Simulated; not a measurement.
# Ca3MgF8: the cell at several levels of theory, part 3 of 3

The system is Ca3MgF8 (fluorite host), a generated structure that needn't be the ground state.

Plane waves.

## (4) Relaxation with PBEsol

The cell of step 2 is the starting point.

Contents of input.yaml:

```yaml
crystal:
  lattice:
    - [3.7805469146, -5.3961201037, 0.0]
    - [3.7805469146, 5.3961201037, 0.0]
    - [0.0, 0.0, 3.8402552024]
  atoms:
    - { symbol: Ca, position: [0.0, 0.0, 0.0] }
    - { symbol: F, position: [0.3831964713, 0.6168035287, 0.5] }
    - { symbol: F, position: [0.1253600175, 0.8746399825, 0.5] }
    - { symbol: Ca, position: [0.5, 0.0, 0.5] }
    - { symbol: F, position: [0.8563074045, 0.6148093667, 0.0] }
    - { symbol: F, position: [0.6148093667, 0.8563074045, 0.0] }
    - { symbol: Ca, position: [0.0, 0.5, 0.5] }
    - { symbol: F, position: [0.3851906333, 0.1436925955, 0.0] }
    - { symbol: F, position: [0.1436925955, 0.3851906333, 0.0] }
    - { symbol: Mg, position: [0.5, 0.5, 0.0] }
    - { symbol: F, position: [0.8746399825, 0.1253600175, 0.5] }
    - { symbol: F, position: [0.6168035287, 0.3831964713, 0.5] }
kpoints:
  mp_grid: { grid: [4, 4, 6] }
hamiltonian:
  xc: pbesol
scf:
  occupations: { method: fermi_dirac, width: 0.02 }
relax:
  f_tol: 0.005
  cell: {}
```

Log:

```text
Engine: dft, x86_64-unknown-linux-gnu
Pseudopotentials: kind: paw
Pseudopotential: Ca, paw, valence charge 10, recommended cutoff 420 eV (normal), Ca.paw
Pseudopotential: F, paw, valence charge 7, recommended cutoff 420 eV (normal), F.paw
Pseudopotential: Mg, paw, valence charge 10, recommended cutoff 420 eV (normal), Mg.paw
Functional definition: PBEsol
  exchange = pbesol_x
  correlation = pbesol_c
Crystal: 12 atoms, lattice volume = 156.685 Å³
Basis set: ecut = 420 eV, 3043 PW (Γ), exchange–correlation on 90×90×54 points (8 copies of the dense FFT grid, shifted against one another)
Bands: 60, of which v1, the nominal top of the filled ones, is band 48 counted from 1 (47 counted from 0)
Symmetry: 8 space group operations
Space group: Cmmm (ITA 65), of the structure as read, at distance tolerance 5.4e-5 Å
k-points: 28 of 96
Non-local potential: Ca, projectors of the file, l = 0: 3, l = 1: 2, l = 2: 2
Non-local potential: F, projectors of the file, l = 0: 2, l = 1: 2, l = 2: 1
Non-local potential: Mg, projectors of the file, l = 0: 3, l = 1: 2, l = 2: 1
PAW form: soft (Blöchl's): semilocal exchange-correlation on the pseudo side does not see the compensation charge
PAW frozen core: Ca, regenerated for the run's functional, and the local potential with it (the file was generated under x = pbe(κ = 0.804, μ = 0.2195149727645171), c = pbe(β = 0.06672455060314922))
PAW frozen core: F, regenerated for the run's functional, and the local potential with it (the file was generated under x = pbe(κ = 0.804, μ = 0.2195149727645171), c = pbe(β = 0.06672455060314922))
PAW frozen core: Mg, regenerated for the run's functional, and the local potential with it (the file was generated under x = pbe(κ = 0.804, μ = 0.2195149727645171), c = pbe(β = 0.06672455060314922))
PAW one-centre angular grid: Ca, 110 points (default); XC on 64 Gauss nodes
PAW one-centre angular grid: F, 110 points (default); XC on 64 Gauss nodes
PAW one-centre angular grid: Mg, 110 points (default); XC on 64 Gauss nodes
Initial density: superposition of atomic densities (neutral atoms: chi_scale 0, normalization atom), corrected by the library's trained network
Initial wavefunctions: pseudopotential atomic-orbital guess
Functional: x = pbesol(κ = 0.804, μ = 0.12345679012345678), c = pbesol(β = 0.046)
SCF iter   1: F=—  HF=-13719.867047 eV  |F-HF|=—  |Δ(HF+E_count)|=         —  Δρ=1.41e-2  dr2=1.95e-1  ethr=1.77e-3  ⟨swp⟩=9.8  Hψ=8702  notcnv=0  defer=3
preconditioner: auto → Resta (q_TF=auto, 2.514 Å⁻¹)  ε∞=3.4  [insulator: Δε(μ)=6.185 eV  Ē_g=17.489 eV  σ=0.020 eV  W_gap=1.00  n_scr=36 (ndim 8)  ℏωp=26.9 eV  f_vac=0.110  D(μ)=0.00/eV (n_scr^D=0)  ε∞_Penn≈3.4]
SCF iter   2: F=—  HF=-13719.809907 eV  |F-HF|=—  |Δ(HF+E_count)|=   5.71e-2  Δρ=2.54e-3  dr2=3.89e-3  ethr=2.03e-4  ⟨swp⟩=2.1  Hψ=3083  notcnv=0  defer=224
SCF iter   3: F=—  HF=-13719.809513 eV  |F-HF|=—  |Δ(HF+E_count)|=   3.94e-4  Δρ=9.65e-4  dr2=9.25e-4  ethr=4.05e-6  ⟨swp⟩=2.9  Hψ=2793  notcnv=0  defer=224
SCF iter   4: F=—  HF=-13719.809362 eV  |F-HF|=—  |Δ(HF+E_count)|=   1.51e-4  Δρ=2.19e-4  dr2=5.41e-5  ethr=9.64e-7  ⟨swp⟩=2.0  Hψ=2799  notcnv=0  defer=224
SCF iter   5: F=—  HF=-13719.809709 eV  |F-HF|=—  |Δ(HF+E_count)|=   3.47e-4  Δρ=5.90e-5  dr2=4.21e-6  ethr=5.64e-8  ⟨swp⟩=2.1  Hψ=2951  notcnv=0  defer=224
SCF iter   6: F=—  HF=-13719.809710 eV  |F-HF|=—  |Δ(HF+E_count)|=   1.24e-6  Δρ=2.58e-5  dr2=8.07e-7  ethr=4.39e-9  ⟨swp⟩=2.0  Hψ=2604  notcnv=0  defer=224
SCF iter   7: F=-13719.809711 eV  HF=-13719.809711 eV  |F-HF|=1.62e-7  |Δ(HF+E_count)|=   7.53e-7  Δρ=5.33e-6  dr2=6.82e-8  ethr=1.04e-10  ⟨swp⟩=3.0  Hψ=6364  notcnv=0
SCF 1 converged in 7 iterations: F = -13719.809711 eV  dr2 = 6.82e-8
relax step   1: F+E_penalty+E_count = -13719.80971086 eV  Δ(F+E_penalty+E_count) = +0.000e0 eV  max|allowed force component| = 4.828e-2 eV/Å  Δτ_max = 0.0000 Å  P = -3.857 GPa  Ω = 156.685 Å³  (7 SCF iters, dr2 threshold 1.00e-7 eV, accepted)
Crystal: 12 atoms, lattice volume = 151.097 Å³
Basis set: ecut = 420 eV, 2961 PW (Γ), exchange–correlation on 90×90×54 points (8 copies of the dense FFT grid, shifted against one another)
Initial density: handed on by an earlier stage of this run
Initial wavefunctions: those handed on with the density
iter 1 solved again at ethr=2.47e-5 eV; its pass at ethr=3.10e-3 eV (dr2=2.37e-2 eV) is discarded
SCF iter   1: F=—  HF=-13719.919858 eV  |F-HF|=—  |Δ(HF+E_count)|=         —  Δρ=3.20e-3  dr2=2.39e-2  ethr=2.47e-5  ⟨swp⟩=3.0  Hψ=7555  notcnv=0
preconditioner: auto → Resta (q_TF=auto, 2.530 Å⁻¹)  ε∞=3.4  [insulator: Δε(μ)=6.505 eV  Ē_g=17.744 eV  σ=0.020 eV  W_gap=1.00  n_scr=36 (ndim 8)  ℏωp=27.4 eV  f_vac=0.096  D(μ)=0.00/eV (n_scr^D=0)  ε∞_Penn≈3.4]
SCF iter   2: F=—  HF=-13719.912947 eV  |F-HF|=—  |Δ(HF+E_count)|=   6.91e-3  Δρ=1.87e-3  dr2=6.50e-3  ethr=2.47e-5  ⟨swp⟩=3.2  Hψ=2820  notcnv=0
SCF iter   3: F=—  HF=-13719.911397 eV  |F-HF|=—  |Δ(HF+E_count)|=   1.55e-3  Δρ=8.36e-4  dr2=1.28e-3  ethr=6.77e-6  ⟨swp⟩=2.3  Hψ=3001  notcnv=0
SCF iter   4: F=—  HF=-13719.910836 eV  |F-HF|=—  |Δ(HF+E_count)|=   5.61e-4  Δρ=2.40e-4  dr2=1.01e-4  ethr=1.33e-6  ⟨swp⟩=2.0  Hψ=2738  notcnv=0
SCF iter   5: F=—  HF=-13719.911230 eV  |F-HF|=—  |Δ(HF+E_count)|=   3.95e-4  Δρ=6.47e-5  dr2=7.06e-6  ethr=1.05e-7  ⟨swp⟩=2.0  Hψ=2772  notcnv=0
SCF iter   6: F=—  HF=-13719.911250 eV  |F-HF|=—  |Δ(HF+E_count)|=   1.91e-5  Δρ=4.29e-5  dr2=1.66e-6  ethr=1.25e-9  ⟨swp⟩=4.1  Hψ=5683  notcnv=0
SCF iter   7: F=-13719.911250 eV  HF=-13719.911250 eV  |F-HF|=1.82e-7  |Δ(HF+E_count)|=   4.77e-7  Δρ=1.33e-5  dr2=1.57e-7  ethr=1.25e-9  ⟨swp⟩=4.0  Hψ=5579  notcnv=0
SCF 2 converged in 7 iterations: F = -13719.911250 eV  dr2 = 1.57e-7
relax step   2: F+E_penalty+E_count = -13719.91125028 eV  Δ(F+E_penalty+E_count) = -1.015e-1 eV  max|allowed force component| = 9.313e-2 eV/Å  Δτ_max = 0.0130 Å  P = -0.599 GPa  Ω = 151.097 Å³  energy of the carried Pulay correction = +2.346e-2 eV  (7 SCF iters, dr2 threshold 1.20e-6 eV, accepted)
Crystal: 12 atoms, lattice volume = 150.029 Å³
Basis set: ecut = 420 eV, 2933 PW (Γ), exchange–correlation on 90×90×54 points (8 copies of the dense FFT grid, shifted against one another)
iter 1 solved again at ethr=1.18e-6 eV; its pass at ethr=3.10e-3 eV (dr2=1.13e-3 eV) is discarded
SCF iter   1: F=—  HF=-13719.920471 eV  |F-HF|=—  |Δ(HF+E_count)|=         —  Δρ=1.21e-3  dr2=1.28e-3  ethr=1.18e-6  ⟨swp⟩=2.3  Hψ=7611  notcnv=0
preconditioner: auto → Resta (q_TF=auto, 2.533 Å⁻¹)  ε∞=3.4  [insulator: Δε(μ)=6.604 eV  Ē_g=17.842 eV  σ=0.020 eV  W_gap=1.00  n_scr=36 (ndim 8)  ℏωp=27.5 eV  f_vac=0.099  D(μ)=0.00/eV (n_scr^D=0)  ε∞_Penn≈3.4]
SCF iter   2: F=—  HF=-13719.920113 eV  |F-HF|=—  |Δ(HF+E_count)|=   3.58e-4  Δρ=6.31e-4  dr2=3.18e-4  ethr=1.18e-6  ⟨swp⟩=2.0  Hψ=2247  notcnv=0
SCF iter   3: F=—  HF=-13719.920074 eV  |F-HF|=—  |Δ(HF+E_count)|=   3.88e-5  Δρ=2.00e-4  dr2=4.35e-5  ethr=3.32e-7  ⟨swp⟩=2.0  Hψ=2352  notcnv=0
SCF iter   4: F=—  HF=-13719.920073 eV  |F-HF|=—  |Δ(HF+E_count)|=   1.54e-6  Δρ=5.94e-5  dr2=6.40e-6  ethr=4.53e-8  ⟨swp⟩=2.0  Hψ=2755  notcnv=0
SCF iter   5: F=-13719.920078 eV  HF=-13719.920077 eV  |F-HF|=8.13e-7  |Δ(HF+E_count)|=   4.54e-6  Δρ=1.59e-5  dr2=4.92e-7  ethr=1.25e-9  ⟨swp⟩=4.0  Hψ=5619  notcnv=0
SCF 3 converged in 5 iterations: F = -13719.920078 eV  dr2 = 4.92e-7
relax step   3: F+E_penalty+E_count = -13719.92007805 eV  Δ(F+E_penalty+E_count) = -8.828e-3 eV  max|allowed force component| = 1.674e-2 eV/Å  Δτ_max = 0.0109 Å  P = +0.031 GPa  Ω = 150.029 Å³  energy of the carried Pulay correction = +2.804e-2 eV  (5 SCF iters, dr2 threshold 1.20e-6 eV, accepted)
[... 9 lines left out ...]
relax step   4: F+E_penalty+E_count = -13719.92002252 eV  Δ(F+E_penalty+E_count) = +5.553e-5 eV  max|allowed force component| = 5.589e-3 eV/Å  Δτ_max = 0.0023 Å  P = +0.008 GPa  Ω = 150.065 Å³  energy of the carried Pulay correction = +2.788e-2 eV  (5 SCF iters, dr2 threshold 1.75e-8 eV, accepted)
[... 9 lines left out ...]
relax step   5: F+E_penalty+E_count = -13719.91998254 eV  Δ(F+E_penalty+E_count) = +3.999e-5 eV  max|allowed force component| = 1.908e-4 eV/Å  Δτ_max = 0.0006 Å  P = +0.000 GPa  Ω = 150.076 Å³  energy of the carried Pulay correction = +2.784e-2 eV  (5 SCF iters, dr2 threshold 1.95e-9 eV, accepted)
[... 10 lines left out ...]
relax step   6: F+E_penalty+E_count = -13719.89899037 eV  Δ(F+E_penalty+E_count) = +2.099e-2 eV  max|allowed force component| = 3.173e-4 eV/Å  Δτ_max = 0.0000 Å  P = -0.316 GPa  Ω = 150.076 Å³  stress off target by 3.25e-1 GPa  SCF on the basis re-selected at this cell (its energy is not comparable with the rows above)  (7 SCF iters)
[... 10 lines left out ...]
relax step   7: F+E_penalty+E_count = -13719.90152691 eV  Δ(F+E_penalty+E_count) = -2.537e-3 eV  max|allowed force component| = 3.037e-4 eV/Å  Δτ_max = 0.0004 Å  P = -0.007 GPa  Ω = 149.593 Å³  energy of the carried Pulay correction = +2.048e-3 eV  (5 SCF iters, dr2 threshold 2.64e-7 eV, accepted)
iter 1 solved again at ethr=1.29e-7 eV; its pass at ethr=3.10e-3 eV (dr2=1.24e-4 eV) is discarded
SCF iter   1: F=—  HF=-13719.899320 eV  |F-HF|=—  |Δ(HF+E_count)|=         —  Δρ=3.98e-5  dr2=4.67e-7  ethr=1.29e-7  ⟨swp⟩=3.1  Hψ=13366  notcnv=0
preconditioner: auto → Resta (q_TF=auto, 2.534 Å⁻¹)  ε∞=3.4  [insulator: Δε(μ)=6.635 eV  Ē_g=17.870 eV  σ=0.020 eV  W_gap=1.00  n_scr=36 (ndim 8)  ℏωp=27.5 eV  f_vac=0.100  D(μ)=0.00/eV (n_scr^D=0)  ε∞_Penn≈3.4]
SCF iter   2: F=—  HF=-13719.899559 eV  |F-HF|=—  |Δ(HF+E_count)|=   2.40e-4  Δρ=1.80e-5  dr2=1.41e-7  ethr=4.86e-10  ⟨swp⟩=2.4  Hψ=3043  notcnv=0
SCF iter   3: F=—  HF=-13719.899559 eV  |F-HF|=—  |Δ(HF+E_count)|=   9.14e-8  Δρ=8.51e-6  dr2=3.58e-8  ethr=1.47e-10  ⟨swp⟩=2.0  Hψ=2906  notcnv=0
SCF iter   4: F=—  HF=-13719.899559 eV  |F-HF|=—  |Δ(HF+E_count)|=   5.72e-8  Δρ=3.33e-6  dr2=9.11e-9  ethr=3.73e-11  ⟨swp⟩=2.0  Hψ=2825  notcnv=0
SCF iter   5: F=—  HF=-13719.899559 eV  |F-HF|=—  |Δ(HF+E_count)|=   6.58e-9  Δρ=8.48e-7  dr2=1.23e-9  ethr=9.49e-12  ⟨swp⟩=2.0  Hψ=2828  notcnv=0
SCF iter   6: F=—  HF=-13719.899559 eV  |F-HF|=—  |Δ(HF+E_count)|=   3.17e-9  Δρ=4.80e-7  dr2=2.59e-10  ethr=1.28e-12  ⟨swp⟩=2.0  Hψ=2827  notcnv=0
SCF iter   7: F=-13719.899559 eV  HF=-13719.899559 eV  |F-HF|=1.46e-11  |Δ(HF+E_count)|=  4.35e-10  Δρ=1.07e-7  dr2=1.36e-11  ethr=1.00e-12  ⟨swp⟩=4.8  Hψ=6134  notcnv=0
SCF 8 converged in 7 iterations: F = -13719.899559 eV  dr2 = 1.36e-11
relax step   8: F+E_penalty+E_count = -13719.89955936 eV  Δ(F+E_penalty+E_count) = +1.968e-3 eV  max|allowed force component| = 3.407e-4 eV/Å  Δτ_max = 0.0000 Å  P = -0.024 GPa  Ω = 149.593 Å³  stress off target by 3.22e-2 GPa  SCF on the basis re-selected at this cell (its energy is not comparable with the rows above)  (7 SCF iters)
basis re-selected at this cell: Δ(F+E_penalty+E_count) = +1.968e-3 eV, ΔP = -0.017 GPa vs the last step (what re-selecting the basis moved, of the pressure what is left beyond the Pulay correction that the steps carried, after the strain that the cell walked since its last selection, with what the two solves' SCF thresholds leave and, on support functions, any second-order correction that the steps lacked; it is no measure of the basis error at this ecutwfc). This SCF's stress stands 3.22e-2 GPa from its target on what of the cell is left free (relax.cell.stress_tol is 5.00e-2 GPa) and its largest allowed force component is 3.41e-4 eV/Å (relax.f_tol is 5.00e-3 eV/Å): within both
SCF converged after 7 iterations
Free energy (F): -13719.899559 eV
Harris-Foulkes:  -13719.899559 eV  (|F-HF|=1.46e-11)
Internal energy: -13719.899559 eV  (E = F + TS)
E sigma→0 (E₀):  -13719.899559 eV
Fermi energy:    7.058419 eV
--- Per-component energies (eV) ---
  E_band       = -929.226365
  E_kinetic    = 2570.884849
  E_local      = -7839.028139  (includes V_loc(G=0)·N_el)
  E_nonlocal   = 879.218715
  E_hartree    = 2789.352035
  E_xc         = -1071.927121
  E_vxc        = -1368.461441  (∫ρ·V_xc dr)
  E_paw        = -4342.626330  (= ΣΔE_a)
  E_vpaw       = -750.560441  (= ΣTr[D̂ρ^β])
  E_aug_tail   = 0.016286  (compensation charges beyond the density's cutoff)
  E_ewald      = -6706.544640
  E_core_change = 0.754786  (= ΣΔE_core)
  E_smearing   = -0.000000  (= −TS)
  E_closure    = -0.000000  (closes the sum)
  Σ components = -13719.899559   (vs F -13719.899559, Δ=0.00e0)
--- Forces (eV/Å), atoms counted from 1 ---
  atom   1  Ca     0.00000000     0.00000000     0.00000000
  atom   2  F      0.00000000     0.00006973    -0.00000000
  atom   3  F     -0.00000000    -0.00018536     0.00000000
  atom   4  Ca    -0.00000000     0.00000000    -0.00000000
  atom   5  F     -0.00034069     0.00001710    -0.00000000
  atom   6  F     -0.00034069    -0.00001710     0.00000000
  atom   7  Ca     0.00000000     0.00000000     0.00000000
  atom   8  F      0.00034069     0.00001710    -0.00000000
  atom   9  F      0.00034069    -0.00001710     0.00000000
  atom  10  Mg     0.00000000     0.00000000     0.00000000
  atom  11  F      0.00000000     0.00018536    -0.00000000
  atom  12  F     -0.00000000    -0.00006973     0.00000000
  max |Σ_I F_I| component: 1.73e-18 eV/Å
--- Stress (GPa, compression-positive) ---
       -0.018433       0.000000      -0.000000
        0.000000      -0.020299      -0.000000
       -0.000000      -0.000000      -0.032213
  P = ⅓ Tr σ = -0.0236 GPa (-0.236 kbar)
--- Band table (eV; the first three rows and the last of 28) ---
  k-point 0: bands = ["-67.7957", "-34.7442", "-34.7381", "-34.7329", "-32.3167", "-32.0796", "-32.0633", "-17.0486", "-16.6729", "-16.5186", "-16.3790", "-16.3436", "-16.0553", "-15.7041", "-15.4311", "-13.4569", "-13.3355", "-13.3186", "-13.2156", "-13.1980", "-13.1923", "-12.8446", "-12.7058", "-12.5592", "0.3075", "1.0622", "1.1146", "1.1356", "1.4306", "1.4490", "1.7398", "1.8331", "1.8535", "1.8788", "1.9226", "1.9860", "1.9877", "2.2250", "2.2404", "2.4470", "2.4707", "2.6416", "3.2288", "3.2567", "3.2956", "3.3164", "3.4050", "3.7147", "10.3703", "11.7698", "12.7013", "12.7090", "13.0077", "13.1249", "13.2964", "13.5975", "13.6993", "13.8324", "14.0937", "14.4934"]
  k-point 1: bands = ["-67.7957", "-34.7440", "-34.7381", "-34.7339", "-32.3119", "-32.0763", "-32.0595", "-16.9835", "-16.7353", "-16.4791", "-16.4186", "-16.3331", "-16.1524", "-15.7564", "-15.4925", "-13.3558", "-13.3355", "-13.3076", "-13.2181", "-13.1059", "-13.0857", "-12.9141", "-12.7214", "-12.6323", "0.4340", "1.0128", "1.2038", "1.2115", "1.3203", "1.4042", "1.4527", "1.4874", "1.5352", "1.7991", "1.9538", "2.1643", "2.1726", "2.4013", "2.5110", "2.5207", "2.5953", "2.7972", "3.1294", "3.2259", "3.2483", "3.2510", "3.4159", "3.6836", "10.8636", "11.9317", "12.4759", "12.5498", "12.7921", "13.2292", "13.3364", "13.4030", "13.7479", "13.8068", "14.1455", "14.1522"]
  k-point 2: bands = ["-67.7956", "-34.7437", "-34.7380", "-34.7359", "-32.3023", "-32.0698", "-32.0518", "-16.8690", "-16.8401", "-16.5578", "-16.3957", "-16.3292", "-16.2009", "-15.8249", "-15.6720", "-13.3838", "-13.2852", "-13.2181", "-13.1160", "-13.0622", "-12.9360", "-12.8895", "-12.8087", "-12.7305", "0.5826", "0.8562", "0.9155", "1.1644", "1.1965", "1.2847", "1.4106", "1.6936", "1.6989", "1.7739", "2.0065", "2.1495", "2.2282", "2.3747", "2.3808", "2.5729", "2.5802", "2.7223", "3.2382", "3.2533", "3.3914", "3.4008", "3.4708", "3.6334", "11.8777", "11.9782", "12.3054", "12.3274", "12.9630", "13.0783", "13.4541", "13.6390", "13.7479", "13.7942", "13.8042", "13.8209"]
  k-point 27: bands = ["-67.7956", "-34.7435", "-34.7379", "-34.7368", "-32.2974", "-32.0664", "-32.0480", "-17.1862", "-16.7313", "-16.5009", "-16.4271", "-16.1947", "-16.1162", "-15.9443", "-15.5573", "-13.4473", "-13.3805", "-13.3771", "-13.2754", "-13.1717", "-12.8765", "-12.7682", "-12.6872", "-12.5297", "0.1172", "0.4950", "1.2350", "1.3926", "1.5222", "1.6453", "1.7065", "1.7384", "1.7388", "1.8163", "1.8928", "1.9577", "1.9930", "2.1484", "2.3890", "2.5096", "2.5512", "2.6035", "3.1670", "3.2990", "3.3132", "3.3816", "3.6554", "3.7352", "11.3685", "11.9908", "13.0161", "13.0540", "13.2504", "13.3520", "13.4623", "13.5205", "13.7130", "14.0322", "14.1018", "14.4405"]
--- Relaxed structure (6 steps of the walk, 6 accepted, 2 SCFs on fresh bases) ---
  F+E_penalty+E_count = -13719.89955936 eV   max|allowed force component| = 3.407e-4 eV/Å   (the final SCF, on the basis selected at the relaxed cell)
  cell:  # Å, volume = 149.5933 Å³
    - [3.7263349248908515, -5.314281899884638, 2.6756190005683003e-33]
    - [3.7263349248908515, 5.314281899884638, 2.0852510809475332e-33]
    - [2.4180226952872977e-33, -2.1007348160200984e-34, 3.7770766890859573]
  atoms:
    - { symbol: Ca, position: [-3.0893052065567236e-20, -2.1684102187268718e-20, 3.464867448384324e-34] }
    - { symbol: F, position: [0.3832440800736293, 0.6167559199263709, 0.5] }
    - { symbol: F, position: [0.12535588419077742, 0.8746441158092226, 0.5] }
    - { symbol: Ca, position: [0.5, -1.5234276969889165e-34, 0.5] }
    - { symbol: F, position: [0.8568888866090473, 0.6152143250835532, -2.1771352943863352e-34] }
    - { symbol: F, position: [0.6152143250835532, 0.8568888866090473, -1.659953058057331e-34] }
    - { symbol: Ca, position: [-1.721077619932005e-34, 0.5, 0.5] }
    - { symbol: F, position: [0.38478567491644666, 0.1431111133909528, -1.5659200266849303e-34] }
    - { symbol: F, position: [0.1431111133909528, 0.38478567491644666, -2.8510383748306763e-34] }
    - { symbol: Mg, position: [0.5, 0.5, -5.942366126276475e-35] }
    - { symbol: F, position: [0.8746441158092226, 0.12535588419077742, 0.5] }
    - { symbol: F, position: [0.6167559199263709, 0.3832440800736293, 0.5] }
```

It took 16 s on 1 × NVIDIA H100 80GB HBM3 with 2 threads of AMD EPYC 7R13 (Zen 3), shared host; peak host memory 1.3 GiB.

The path of the relaxation:

| step | energy change (meV/atom) | largest force (eV/Å) | pressure (GPa) | volume (Å³/atom) |
| --- | --- | --- | --- | --- |
| 1 | 0.0 | 0.0483 | -3.86 | 13.057 |
| 2 | -8.5 | 0.0931 | -0.60 | 12.591 |
| 3 | -9.2 | 0.0167 | 0.03 | 12.502 |
| 4 | -9.2 | 0.0056 | 0.01 | 12.505 |
| 5 | -9.2 | 0.0002 | 0.00 | 12.506 |
| 6 | -7.4 | 0.0003 | -0.32 | 12.506 |
| 7 | -7.7 | 0.0003 | -0.01 | 12.466 |
| 8 | -7.5 | 0.0003 | -0.02 | 12.466 |

Steps 6, 8 solve the same cell on a plane-wave basis chosen anew, so the energy can jump there without a move.

The table lists every geometry solved, with passes on a fresh basis, whose energies don't compare exactly with the rows above.

|  | before | after | change |
| --- | --- | --- | --- |
| a (Å) | 7.561 | 7.453 | -1.43 % |
| b (Å) | 10.792 | 10.629 | -1.52 % |
| c (Å) | 3.840 | 3.777 | -1.65 % |
| volume (Å³/atom) | 13.057 | 12.466 | -4.53 % |
| shortest distance (Å) | 2.207 | 2.178 | -1.30 % |
| space group | Cmmm | Cmmm | same |

## (5) All levels compared

The summary covers parts 1 to 3.

```
 level  a (Å)   b (Å)  c (Å)  volume (Å³/atom)  space group  SCF geometries
   PBE  7.561  10.792  3.840            13.057         Cmmm               9
r2SCAN  7.461  10.650  3.786            12.536         Cmmm               6
PBEsol  7.453  10.629  3.777            12.466         Cmmm               8
```

In words: The first relaxation changed the volume by +0.4 % from the start. The volume runs from PBEsol (least) to PBE (most), a spread of 4.7 %, or 1.6 % in length if all axes shared it alike.
